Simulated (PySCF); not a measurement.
# C3H2F4 (SMILES F/C=C/C(F)(F)F): levels of theory compared

We compute a comparison of 6 runs (CAM-B3LYP/6-31G*, TPSS/6-31G*, r2SCAN/6-31G*, revPBE/6-31G*, wB97X/6-31G*, CCSD(T)/6-31G*) of C3H2F4. Input form: a Python script.

Program for the calculation: PySCF 2.14.0.

1 further run of the same task is left out (set aside as unsound or not needed).

**1. The molecule**

C3H2F4: 9 atoms, total charge 0, spin state singlet. SMILES: `F/C=C/C(F)(F)F`. The shape is that of a PBE0-D4/def2-TZVP optimisation.

Bond lengths: F1–C2 1.325 Å, C2–C3 1.319 Å, C3–C4 1.485 Å, C4–F5 1.341 Å, C4–F6 1.341 Å, C4–F7 1.339 Å, C2–H8 1.083 Å, C3–H9 1.082 Å. Some angles: F1–C2–C3 121.5°, C2–C3–C4 121.6°, C3–C4–F5 111.3°, C3–C4–F6 111.3°, C3–C4–F7 112.7°, F5–C4–F6 106.6°, F5–C4–F7 107.3°, F6–C4–F7 107.3°, F1–C2–H8 113.1°, C3–C2–H8 125.3°.

**2. The energy at CAM-B3LYP/6-31G(d) (spherical functions) (run 1)**

File calc.py:

```python
from pyscf import gto, dft

molecule = gto.M(
    atom=[
    ('F', (0.590290, -2.058840, 1.419150)),
    ('C', (0.552520, -1.156780, 0.448730)),
    ('C', (-0.245360, -0.108770, 0.511630)),
    ('C', (-0.289000, 0.902920, -0.574830)),
    ('F', (-1.519290, 1.000270, -1.099280)),
    ('F', (0.030820, 2.122030, -0.117010)),
    ('F', (0.551000, 0.620850, -1.578300)),
    ('H', (1.230340, -1.380110, -0.366320)),
    ('H', (-0.901340, 0.058430, 1.356220)),
],
    spin=0,
    max_memory=1860,
    charge=0,
    basis='6-31g*',
    verbose=3,
)

mf = dft.RKS(molecule, xc='cam-b3lyp')
mf.grids.level = 5
mf.conv_tol = 1e-10
mf.kernel()
if not mf.converged:
    mf = mf.newton().run(mf.mo_coeff, mf.mo_occ)

e_tot = mf.e_tot
print(f'total energy: {e_tot:.8f} hartree')
```

Command:

```
$ OMP_NUM_THREADS=1 python calc.py
```

The log of the run:

```text
converged SCF energy = -514.702033010392
total energy: -514.70203301 hartree
```

Wall time 44 s (1 thread of Arm Neoverse V2, shared host); peak memory 0.54 GiB.

**3. A single-point energy at TPSS/6-31G(d) (spherical functions) (run 2)**

File calc.py:

```python
from pyscf import gto, dft

mol = gto.Mole()
mol.atom = '''
F      1.115486    -3.890644     2.681805
C      1.044111    -2.185997     0.847977
C     -0.463663    -0.205546     0.966841
C     -0.546131     1.706272    -1.086271
F     -2.871042     1.890236    -2.077338
F      0.058241     4.010056    -0.221117
F      1.041239     1.173236    -2.982555
H      2.325006    -2.608030    -0.692244
H     -1.703286     0.110417     2.562884
'''
mol.max_memory = 1860
mol.unit = 'bohr'
mol.spin = 0
mol.verbose = 3
mol.basis = '6-31g*'
mol.charge = 0
mol.build()

mf = dft.RKS(mol)
mf.xc = 'tpss'
mf.grids.level = 5
mf.conv_tol = 1e-10
mf.kernel()
if not mf.converged:
    mf = mf.newton().run(mf.mo_coeff, mf.mo_occ)

e_final = mf.e_tot
print('E = %.10f Eh' % e_final)
```

Command:

```
$ OMP_NUM_THREADS=1 python calc.py
```

The log of the run:

```text
converged SCF energy = -514.898243193122
E = -514.8982431931 Eh
```

Wall time 62 s (1 thread of Arm Neoverse V2, shared host); peak memory 0.55 GiB.

Runs 3 to 5 aren't shown in full; the table further down has their settings and results.

**4. The energy at CCSD(T)/6-31G(d) (spherical functions) (run 6)**

File input.xyz:

```xyz
9

F      0.590290    -2.058840     1.419150
C      0.552520    -1.156780     0.448730
C     -0.245360    -0.108770     0.511630
C     -0.289000     0.902920    -0.574830
F     -1.519290     1.000270    -1.099280
F      0.030820     2.122030    -0.117010
F      0.551000     0.620850    -1.578300
H      1.230340    -1.380110    -0.366320
H     -0.901340     0.058430     1.356220
```

File input.py:

```python
from pyscf import gto, cc

mol = gto.Mole()
mol.atom = 'input.xyz'
mol.max_memory = 1860
mol.basis = '6-31g*'
mol.verbose = 4
mol.build()

hf = mol.RHF()
hf.conv_tol = 1e-10
hf.kernel()
if not hf.converged:
    hf = hf.newton().run(hf.mo_coeff, hf.mo_occ)

mycc = cc.CCSD(hf, frozen=7)
mycc.kernel()
e_t = mycc.ccsd_t()
energy = mycc.e_tot + e_t
print(f'total energy: {energy:.8f} hartree')
```

Command:

```
$ OMP_NUM_THREADS=1 python input.py
```

The log of the run:

```text
PySCF version 2.14.0

[... 67 lines left out ...]
converged SCF energy = -512.498675103036
[... 1 line left out ...]
******** <class 'pyscf.cc.ccsd.CCSD'> ********
CC2 = 0
CCSD nocc = 21, nmo = 95
frozen orbitals 7
max_cycle = 50
direct = 0
conv_tol = 1e-07
conv_tol_normt = 1e-05
diis_space = 6
diis_start_cycle = 0
diis_start_energy_diff = 1e+09
Init t2, MP2 energy = -513.542063352139  E_corr(MP2) -1.04338824910273
Init E_corr(CCSD) = -1.04338824910298
cycle = 1  E_corr(CCSD) = -1.03755236139798  dE = 0.0058358877  norm(t1,t2) = 0.0838238
cycle = 2  E_corr(CCSD) = -1.06439389263235  dE = -0.0268415312  norm(t1,t2) = 0.0260585
cycle = 3  E_corr(CCSD) = -1.06431025114143  dE = 8.36414909e-05  norm(t1,t2) = 0.013879
cycle = 4  E_corr(CCSD) = -1.06809062789496  dE = -0.00378037675  norm(t1,t2) = 0.0055668
cycle = 5  E_corr(CCSD) = -1.06821690628214  dE = -0.000126278387  norm(t1,t2) = 0.00123668
cycle = 6  E_corr(CCSD) = -1.06802527664752  dE = 0.000191629635  norm(t1,t2) = 0.000473921
cycle = 7  E_corr(CCSD) = -1.06800464346048  dE = 2.0633187e-05  norm(t1,t2) = 0.000105427
cycle = 8  E_corr(CCSD) = -1.06800859126578  dE = -3.9478053e-06  norm(t1,t2) = 4.26961e-05
cycle = 9  E_corr(CCSD) = -1.06801095921033  dE = -2.36794455e-06  norm(t1,t2) = 1.91214e-05
cycle = 10  E_corr(CCSD) = -1.06801096880624  dE = -9.5959054e-09  norm(t1,t2) = 5.98845e-06
CCSD converged
E(CCSD) = -513.5666860718425  E_corr = -1.068010968806238
CCSD(T) correction = -0.0282597421126857
total energy: -513.59494581 hartree
```

Wall time 2.8 min (1 thread of Arm Neoverse V2, shared host); peak memory 0.87 GiB.

**5. All runs side by side**

| run | level | integration grid | frozen core orbitals | energy (Eh) | dipole moment (D) of the reference | HOMO energy (eV) | LUMO energy (eV) | wall time |
| --- | --- | --- | --- | --- | --- | --- | --- | --- |
| 1 | CAM-B3LYP/6-31G* (spherical functions) | 5 | – | -514.702033 | 1.13 | -9.52 | 1.13 | 44 s |
| 2 | TPSS/6-31G* (spherical functions) | 5 | – | -514.898243 | 1.10 | -6.81 | -0.95 | 62 s |
| 3 | r2SCAN/6-31G* (spherical functions) | 5 | – | -514.626308 | 1.13 | -7.13 | -1.01 | 61 s |
| 4 | revPBE/6-31G* (spherical functions) | 5 | – | -514.684306 | 1.07 | -6.65 | -0.99 | 30 s |
| 5 | wB97X/6-31G* (spherical functions) | 5 | – | -514.744653 | 1.14 | -10.59 | 2.19 | 47 s |
| 6 | CCSD(T)/6-31G* (spherical functions) | – | 7 | -513.594946 | 1.23 | -11.30 | 3.95 | 2.8 min |

**6. What came out**

```
                                          quantity          value
                               run 6: total energy  -513.59495 Eh
       run 6: dipole moment (Hartree–Fock density)         1.23 D
        run 6: HOMO energy (Hartree–Fock orbitals)      -11.30 eV
        run 6: LUMO energy (Hartree–Fock orbitals)        3.95 eV
      run 6: HOMO–LUMO gap (Hartree–Fock orbitals)       15.24 eV
run 6: correlation energy (7 core orbitals frozen)    -1096.3 mEh
                             run 6: (T) correction     -28.26 mEh
                              run 6: T1 diagnostic          0.013
```

Over runs 1, 2, 3, 4, 5 the dipole moment (its size) runs from 1.07 D (revPBE/6-31G*) to 1.14 D (wB97X/6-31G*). Over runs 1, 2, 3, 4, 5 the HOMO–LUMO gap runs from 5.66 eV (revPBE/6-31G*) to 12.78 eV (wB97X/6-31G*). Totals of different functionals can't be ranked against each other. All runs together took 6.9 min, the longest 2.8 min.
